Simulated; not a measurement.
# Monolayer CoSeS (1H type, a generated structure): relaxation and tunnelling images

The task: relax monolayer CoSeS (1H type, a generated structure) and compute the vacuum tail of its states by energy, as an STM tip samples it.

Computed with an electronic-structure code (DFT PBE+D3(BJ), scalar-relativistic, plane waves, PAW, unless a step's input says otherwise).

### 1 The structure to begin with

It takes space group P3m1 (No. 156, trigonal). Conventional cell: a = 3.096 Å, b = 3.096 Å, c = 22.906 Å, α = 90.00°, β = 90.00°, γ = 120.00°. Co (site symmetry 3m) is surrounded by 3 Se at 2.30 Å and 3 S at 2.30 Å. S (site symmetry 3m) has 3 Co at 2.30 Å as nearest neighbours. Se (site symmetry 3m) has 3 Co at 2.30 Å as nearest neighbours.

Structure file:

```xyz
3
Lattice="3.0959 0.0000 0.0000 -1.5479 2.6811 0.0000 0.0000 0.0000 22.9065" Properties=species:S:1:pos:R:3 pbc="T T T"
Co    0.0000    0.0000   11.4532
S     0.0000    1.7874   12.9065
Se    0.0000    1.7874   10.0000
```

Free-standing sheet.

### 2 Relaxing the sheet and its cell in the plane

Contents of input.yaml:

```yaml
crystal:
  lattice:
    - [3.09589856, 0.0, 0.0]
    - [-1.54794928, 2.6811268, 0.0]
    - [0.0, 0.0, 22.9064969]
  atoms:
    - { symbol: Co, position: [0.0, 0.0, 0.5], spin: 3.0 }
    - { symbol: S, position: [0.33333333, 0.66666667, 0.5634426319] }
    - { symbol: Se, position: [0.33333333, 0.66666667, 0.4365573681] }
basis:
  ecutwfc: 420.0
  fft_grid_basis: typed
kpoints:
  mp_grid: { grid: [12, 12, 1] }
hamiltonian:
  xc: pbe
  dispersion: d3bj
  pseudopotentials: { kind: paw }
scf:
  occupations: { method: gaussian, width: 0.05 }
output:
  forces: true
  eigenvalues: true
  populations: true
  stress: true
efield:
  axis: 3
  dipole_correction: true
  ramp_width: 0.04
magnetization:
  spin_polarized: true
relax:
  adjacent_minimum: "off"
  f_tol: 0.02
  max_steps: 60
  cell: { fix: [c, alpha, beta], stress_tol: 0.05 }
```

Run with:

```sh
$ dft run input.yaml --threads 1 --pin off --max-ram 2211MiB --backend cpu --events-out ev --progress --plain --runs-dir out
```

The log of the run (excerpt; [...] marks lines left out):

```text
Warning: RAYON_NUM_THREADS=1 ignored (pool sized by the plan → 1); use --threads N
[...]
Pseudopotentials: kind: paw
Pseudopotential: Co, paw, valence charge 17, recommended cutoff 420 eV (normal), Co.paw
Pseudopotential: S, paw, valence charge 6, recommended cutoff 420 eV (normal), S.paw
Pseudopotential: Se, paw, valence charge 16, recommended cutoff 420 eV (normal), Se.paw
Functional definition: PBE
[...]
Crystal: 3 atoms, lattice volume = 190.135 Å³
Basis set: ecut = 420 eV, 3689 PW (Γ), exchange–correlation on 48×48×320 points (8 copies of the dense FFT grid, shifted against one another)
Bands: 26, of which v1, the nominal top of the filled ones, is band 20 counted from 1 (19 counted from 0)
Symmetry: 6 space group operations
k-points: 19 of 144 (time reversal used)
[...]
Starting moments: Σ|m| = 3 μB on 1 of 3 sites
[...]
SCF iter   1: F=—  HF=-11496.871478 eV  |F-HF|=—  |Δ(HF+E_count)|=         —  Δρ=2.70e-2 (↑2.70e-2 ↓1.17e-2)  dr2=2.22e0  dr2_m=3.04e-1  M=2.444 μB ∫|m|=2.598 μB  β_m=1.00  ethr=3.10e-3  p=0.000 e·Å  D=2.85e-6 V/Å  ΔV_dip=-0.00 eV  dr2_dipole=1.85e-1  V_vac-E_F(+/−)=5.59/5.59 eV  [...]
spin=Collinear: LDOS preconditioning applied to the charge; magnetization (m = ρ↑ − ρ↓) channel mixes plain (no charge-response kernel on spin).
[...]
Work function:   Φ+ = 5.2116 eV   Φ− = 4.8812 eV
Levels:          The Fermi level and band energies are counted from a zero that moves with the ramp; work functions are not
[...]
--- Forces (eV/Å), atoms counted from 1 ---
  atom   1  Co     0.00000000     0.00000000     0.01346969
  atom   2  S      0.00000000     0.00000000    -0.00776256
  atom   3  Se    -0.00000000    -0.00000000    -0.00570852
[...]
--- Stress (GPa, compression-positive) ---
       -0.000594      -0.000000      -0.000000
       -0.000000      -0.000594      -0.000000
        0.000000      -0.000000      -0.001673
  P = ⅓ Tr σ = -0.0010 GPa (-0.010 kbar)
--- Band table (eV; the first three rows and the last of 38) ---
[... band rows left out ...]
[...]
--- Relaxed structure (8 steps of the walk, 7 accepted, 1 SCFs on fresh bases) ---
  F+E_penalty+E_count = -11498.50543334 eV   max|allowed force component| = 1.347e-2 eV/Å   (the final SCF, on the basis selected at the relaxed cell)
  cell:  # Å, volume = 198.0797 Å³
    - [3.1599148718950034, -1.1060336671827961e-33, -6.711334821859753e-83]
    - [-1.5799574359475017, 2.7365665528573224, 1.6976623335291826e-83]
    - [-4.965704377152381e-82, -1.416534576511798e-82, 22.9064969]
  atoms:
    - { symbol: Co, position: [-3.331597771185575e-17, -2.4671622953265843e-17, 0.5067407280475491] }
    - { symbol: S, position: [0.33333333333333337, 0.6666666666666666, 0.5587690989696898] }
    - { symbol: Se, position: [0.33333333333333337, 0.6666666666666666, 0.43449017298276105] }
--- Löwdin populations: 3 sites ---
  site symbol       q [e]    m [muB]
     0     Co     16.4603     0.0000
     1      S      6.0927    -0.0000
     2     Se     16.1571    -0.0000
  spilling = 0.007431 (of n_electrons = 39.000000)
```

Wall time 4.8 min (1 thread of Arm Neoverse V2, shared host); peak memory 0.53 GiB.

Relaxation path:

```csv
step,E - E(step 1) (eV/cell),largest force component (eV/Å)
1,0.0000,1.4599
2,-0.1617,1.2688
3,-0.1920,0.8998
4,-0.2665,0.4242
5,-0.2811,0.3016
6,-0.3008,0.1085
7,-0.3007,0.0949
8,-0.3012,0.0134
9,-0.3020,0.0135
```

Step 1 is the start. Step 9 repeats the geometry before it on a plane-wave basis chosen anew for that cell, so its energy need not be comparable with the rows above. Step 7 was tried and not accepted.

|  | before | after | change |
| --- | --- | --- | --- |
| a (Å) | 3.096 | 3.160 | +2.1 % |
| b (Å) | 3.096 | 3.160 | +2.1 % |
| γ (°) | 120.00 | 120.00 | -0.0 % |
| thickness between outer atoms (Å) | 2.906 | 2.847 | -2.1 % |

The cell repeats along c, and a dipole correction in the vacuum removes the field between the copies.

From the log: work function 5.21 eV (top face), 4.88 eV (bottom face); dipole along +c -0.016 e·Å per cell.

### 3 The cell for the images

Clean surface before relaxation. Its planes from the bottom up:

```tsv
plane	atoms per cell	height over the lowest (Å)
1	Se	0.00
2	Co	1.66
3	S	2.85
```

### 4 Relaxing the atoms

Contents of input.yaml:

```yaml
crystal:
  lattice:
    - [3.1599148719, 0.0, 0.0]
    - [-1.5799574359, 2.7365665529, 0.0]
    - [0.0, 0.0, 22.8467948329]
  atoms:
    - { symbol: Co, position: [0.0, 0.0, 0.5101375139] }
    - { symbol: S, position: [0.3333333333, 0.6666666667, 0.5623018426] }
    - { symbol: Se, position: [0.3333333333, 0.6666666667, 0.4376981574] }
basis:
  ecutwfc: 420.0
  fft_grid_basis: typed
kpoints:
  mp_grid: { grid: [9, 9, 1] }
hamiltonian:
  xc: pbe
  dispersion: d3bj
  pseudopotentials: { kind: paw }
scf:
  occupations: { method: gaussian, width: 0.05 }
output:
  forces: true
  eigenvalues: true
efield:
  axis: 3
  dipole_correction: true
  ramp_width: 0.04
relax:
  adjacent_minimum: "off"
  f_tol: 0.04
  max_steps: 40
```

Run with:

```sh
$ dft run input.yaml --threads 1 --pin off --max-ram 2211MiB --backend cpu --events-out ev --progress --plain --runs-dir out
```

The log of the run (excerpt; [...] marks lines left out):

```text
Warning: RAYON_NUM_THREADS=1 ignored (pool sized by the plan → 1); use --threads N
[...]
[... 5 set-up lines as earlier in the session ...]
[...]
Crystal: 3 atoms, lattice volume = 197.563 Å³
Basis set: ecut = 420 eV, 3821 PW (Γ), exchange–correlation on 48×48×320 points (8 copies of the dense FFT grid, shifted against one another)
Bands: 24, of which v1, the nominal top of the filled ones, is band 20 counted from 1 (19 counted from 0)
[... 1 set-up line as earlier in the session ...]
Space group: P3m1 (ITA 156), of the structure as read, at distance tolerance 5.8e-5 Å
k-points: 12 of 81 (time reversal used)
[...]
Entropy (-TS):   -0.005598 eV (-1.866 meV/atom)
Fermi energy:    -0.926157 eV
Dipole field:    D = -0.015560 V/Å  (p = -0.016989 e·Å, saw-weighted, corrected)
Work function:   Φ+ = 5.2218 eV   Φ− = 4.8663 eV
Levels:          The Fermi level and band energies are counted from a zero that moves with the ramp; work functions are not
[...]
--- Forces (eV/Å), atoms counted from 1 ---
  atom   1  Co     0.00000000    -0.00000000     0.00285192
  atom   2  S     -0.00000000    -0.00000000    -0.00154013
  atom   3  Se    -0.00000000     0.00000000    -0.00125235
[...]
--- Band table (eV; the first three rows and the last of 12) ---
[... band rows left out ...]
[...]
--- Relaxed structure (3 steps of the walk, 3 accepted, 0 SCFs on fresh bases) ---
  F+E_penalty+E_count = -11498.48364352 eV   max|allowed force component| = 2.832e-3 eV/Å
  atoms:
    - { symbol: Co, position: [-3.0814879110195774e-33, -3.7007434155248937e-17, 0.5098687690530026] }
    - { symbol: S, position: [0.33333333333333326, 0.6666666666666665, 0.5622085307976422] }
    - { symbol: Se, position: [0.33333333333333326, 0.6666666666666665, 0.4380602140493549] }
```

Run time: 16 s. Hardware: 1 thread of Arm Neoverse V2, shared host; peak memory 0.42 GiB.

The steps of the relaxation:

```
step  E - E(step 1) (eV/cell)  largest force component (eV/Å)
   1                   0.0000                          0.0618
   2                  -0.0002                          0.0486
   3                  -0.0004                          0.0028
```

Step 1 is the start.

Read from this run: work function 5.22 eV (top face), 4.87 eV (bottom face); dipole along +c -0.017 e·Å per cell.

[end of part 1 of 2]
